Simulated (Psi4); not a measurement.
# InSiNH6 (SMILES N[SiH2][InH2]): wB97M-V/def2-SVP (core potential)

Aim: the vertical singlet–triplet gap of InSiNH6 at wB97M-V/def2-SVP (core potential), from 2 runs. 

Program for the calculation: Psi4 1.11.

2 further runs of the same task are left out: 2 set aside as unsound or not needed. Runs told in other sessions of the task aren't counted.

## (1) Starting point

The species is InSiNH6 (9 atoms), meant as a singlet with charge 0. As SMILES, `N[SiH2][InH2]`. The shape is that of a PBE0-D4/def2-TZVP optimisation. This is one conformer, not always the lowest.

Bond lengths: N1–Si2 1.729 Å, Si2–In3 2.572 Å, N1–H4 1.007 Å, N1–H5 1.008 Å, Si2–H6 1.491 Å, Si2–H7 1.501 Å, In3–H8 1.735 Å, In3–H9 1.730 Å. Some angles: N1–Si2–In3 109.0°, N1–Si2–H6 107.5°, N1–Si2–H7 115.0°, In3–Si2–H6 111.6°, In3–Si2–H7 108.8°, Si2–N1–H4 119.3°, Si2–N1–H5 120.1°, Si2–In3–H8 120.6°, Si2–In3–H9 122.7°, H6–Si2–H7 104.9°.

## (2) A single-point energy at wB97M-V/def2-SVP (core potential)

Input file input.json:

```json
{
 "schema_name": "qcschema_input",
 "schema_version": 1,
 "molecule": {
  "schema_name": "qcschema_molecule",
  "schema_version": 2,
  "symbols": ["N", "Si", "In", "H", "H", "H", "H", "H", "H"],
  "geometry": [-1.68469084, 1.11758403, -2.52542999, 0.70637963, 1.40595624, -0.3187968, 0.50493482, -2.37236218, 2.73273295, -2.07038394, -0.59375195, -3.26280113, -1.95718935, 2.48687958, -3.82197109, 0.32125344, 3.84842725, 1.03027868, 3.32383928, 1.57244111, -1.39972014, -1.04161704, -5.13400794, 1.87441934, 1.897474, -2.33135512, 5.6910992],
  "molecular_charge": 0,
  "molecular_multiplicity": 1,
  "fix_symmetry": "c1"
 },
 "driver": "energy",
 "model": {
  "method": "wb97m-v",
  "basis": "def2-SVP"
 },
 "keywords": {
  "puream": true,
  "e_convergence": 1e-09,
  "d_convergence": 1e-08,
  "scf_type": "pk",
  "dft_radial_points": 99,
  "dft_spherical_points": 590
 }
}
```

Started as:

```bash
psi4 --qcschema input.json -n 1 --memory 2200MB
```

stdout:

```text
[...]
    !!!  WARNING: ECP capability is in beta. Please check occupations closely.  !!!
[...]
  Running in c1 symmetry.
[...]
  Nuclear repulsion =  171.526686787740260
[...]
  Multiplicity = 1
[...]
  Nalpha       = 24
  Nbeta        = 24
[...]
    Number of basis functions: 88
[...]
   @RKS iter   1:  -537.56160373632304   -1.30683e+00   6.48299e-03 ADIIS/DIIS
[...]
   @RKS iter  11:  -537.71919523137353   -2.06910e-11   8.46328e-09 DIIS
[...]
    Orbital Energies [Eh]
    ---------------------
    Doubly Occupied:
       1A    -66.397669     2A    -14.490838     3A     -5.443093
       4A     -4.820156     5A     -3.761194     6A     -3.760637
       7A     -3.760121     8A     -3.220858     9A     -3.208770
      10A     -3.208391    11A     -0.953403    12A     -0.883750
      13A     -0.877460    14A     -0.876506    15A     -0.874254
      16A     -0.871180    17A     -0.638330    18A     -0.590335
      19A     -0.515523    20A     -0.487216    21A     -0.439638
      22A     -0.371471    23A     -0.356549    24A     -0.326232
[...]
  @RKS Final Energy:  -537.71919523137353
   => Energetics <=
    Nuclear Repulsion Energy =            171.5266867877402603
    One-Electron Energy =               -1155.6159545150167105
    Two-Electron Energy =                 479.8779881559738101
    DFT Exchange-Correlation Energy =     -33.6971029850873407
    Empirical Dispersion Energy =           0.0000000000000000
    VV10 Nonlocal Energy =                  0.1891873250165438
    Total Energy =                       -537.7191952313735328
[...]
 Multipole Moments:
 ------------------------------------------------------------------------------------
     Multipole            Electronic (a.u.)      Nuclear  (a.u.)        Total (a.u.)
 ------------------------------------------------------------------------------------
 L = 1.  Multiply by 2.5417464519 to convert [e a0] to [Debye]
 Dipole X            :          6.7983991           -6.9317617           -0.1333626
 Dipole Y            :        -41.6913525           41.6890252           -0.0023273
 Dipole Z            :         43.5868702          -44.1356534           -0.5487832
 Magnitude           :                                                    0.5647601
[...]
```

The result, in JSON:

```text
{
 "driver": "energy",
 "model": {
  "method": "wb97m-v",
  "basis": "def2-SVP"
 },
 "success": true,
 "return_result": -537.7191952313735,
 "properties": {
  "calcinfo_nbasis": 88,
  "calcinfo_nmo": 88,
  "calcinfo_nalpha": 24,
  "calcinfo_nbeta": 24,
  "calcinfo_natom": 9,
  "nuclear_repulsion_energy": 171.52668678774026,
  "return_energy": -537.7191952313735,
  "scf_one_electron_energy": -1155.6159545150167,
  "scf_two_electron_energy": 479.8779881559738,
  "scf_vv10_energy": 0.1891873250165438,
  "scf_xc_energy": -33.69710298508734,
  "scf_dipole_moment": [-0.13336260587237447, -0.002327297455813948, -0.5487832116592202],
  "scf_total_energy": -537.7191952313735,
  "scf_iterations": 11
 }
}
```

Wall time 1.9 min (1 thread of Intel Xeon 6975P-C (Granite Rapids), shared host); peak memory 1.2 GiB.

## (3) The triplet at the same level

Input file job.py:

```python
import psi4

psi4.set_memory(2200000000)
psi4.set_num_threads(1)
psi4.core.set_output_file('output.dat', False)

m = psi4.geometry("""
0 3
N     -1.68469084     1.11758403    -2.52542999
Si     0.70637963     1.40595624    -0.31879680
In     0.50493482    -2.37236218     2.73273295
H     -2.07038394    -0.59375195    -3.26280113
H     -1.95718935     2.48687958    -3.82197109
H      0.32125344     3.84842725     1.03027868
H      3.32383928     1.57244111    -1.39972014
H     -1.04161704    -5.13400794     1.87441934
H      1.89747400    -2.33135512     5.69109920
units au
symmetry c1
""")

psi4.set_options({
    'basis': 'def2-SVP',
    'reference': 'uks',
    'puream': True,
    'e_convergence': 1e-09,
    'd_convergence': 1e-08,
    'scf_type': 'pk',
    'dft_radial_points': 99,
    'dft_spherical_points': 590,
    'maxiter': 100,
})

energy_value, wavefunction = psi4.energy("WB97M-V", return_wfn=True)
print(f'total energy {energy_value:.8f} hartree = {energy_value * 27.211386:.5f} eV')
```

Started as:

```bash
python job.py
```

output.dat:

```text
[...]
    !!!  WARNING: ECP capability is in beta. Please check occupations closely.  !!!
[...]
  Running in c1 symmetry.
[...]
  Nuclear repulsion =  171.526686787740260
[...]
  Multiplicity = 3
[...]
  Nalpha       = 25
  Nbeta        = 23
[...]
    Number of basis functions: 88
[...]
   @UKS iter   1:  -537.44394429306112   -1.18917e+00   6.14964e-03 DIIS/ADIIS
[...]
   @UKS iter  18:  -537.58568326239947   -1.89857e-11   8.82498e-09 DIIS
[...]
   @S^2 Observed:                2.003211908E+00
[...]
    Orbital Energies [Eh]
    ---------------------
    Alpha Occupied:
       1A    -66.465870     2A    -14.535071     3A     -5.509183
       4A     -4.811060     5A     -3.831506     6A     -3.825605
       7A     -3.824426     8A     -3.208725     9A     -3.201037
      10A     -3.199874    11A     -0.996092    12A     -0.875809
      13A     -0.874467    14A     -0.868025    15A     -0.864117
      16A     -0.859114    17A     -0.689376    18A     -0.630771
      19A     -0.545738    20A     -0.524881    21A     -0.484560
      22A     -0.399230    23A     -0.375930    24A     -0.372381
      25A     -0.199163
    Alpha Virtual:
[...]
  @UKS Final Energy:  -537.58568326239947
   => Energetics <=
    Nuclear Repulsion Energy =            171.5266867877402603
    One-Electron Energy =               -1154.4561685566011420
    Two-Electron Energy =                 478.7912279973433556
    DFT Exchange-Correlation Energy =     -33.6356945982418409
    Empirical Dispersion Energy =           0.0000000000000000
    VV10 Nonlocal Energy =                  0.1882651073598880
    Total Energy =                       -537.5856832623994706
  UHF NO Occupations:
  HONO-2 :   23  A 1.9995034
  HONO-1 :   24  A 1.0000000
[...]
 Multipole Moments:
 ------------------------------------------------------------------------------------
     Multipole            Electronic (a.u.)      Nuclear  (a.u.)        Total (a.u.)
 ------------------------------------------------------------------------------------
 L = 1.  Multiply by 2.5417464519 to convert [e a0] to [Debye]
 Dipole X            :          6.8416001           -6.9317617           -0.0901616
 Dipole Y            :        -40.7149623           41.6890252            0.9740629
 Dipole Z            :         42.6210238          -44.1356534           -1.5146296
 Magnitude           :                                                    1.8030614
[...]
```

On the terminal:

```text
total energy -537.58568326 hartree = -14628.45154 eV
```

Run time: 3.3 min. Hardware: 1 thread of Intel Xeon 6975P-C (Granite Rapids), shared host; peak memory 1.2 GiB.

## (4) Outcome

Level: wB97M-V/def2-SVP (core potential).

```
                                        quantity          value
                           singlet: total energy  -537.71920 Eh
                          singlet: dipole moment         1.44 D
                            singlet: HOMO energy       -8.88 eV
                            singlet: LUMO energy       -0.30 eV
                          singlet: HOMO–LUMO gap        8.57 eV
                           triplet: total energy  -537.58568 Eh
                          triplet: dipole moment         4.58 D
     triplet: HOMO energy (highest over α and β)       -5.42 eV
      triplet: LUMO energy (lowest over α and β)       -3.83 eV
                                   triplet: ⟨S²⟩          2.003
vertical energy of the triplet above the singlet       3.633 eV
```

At this shape the triplet lies 3.63 eV (84 kcal/mol) above the singlet.
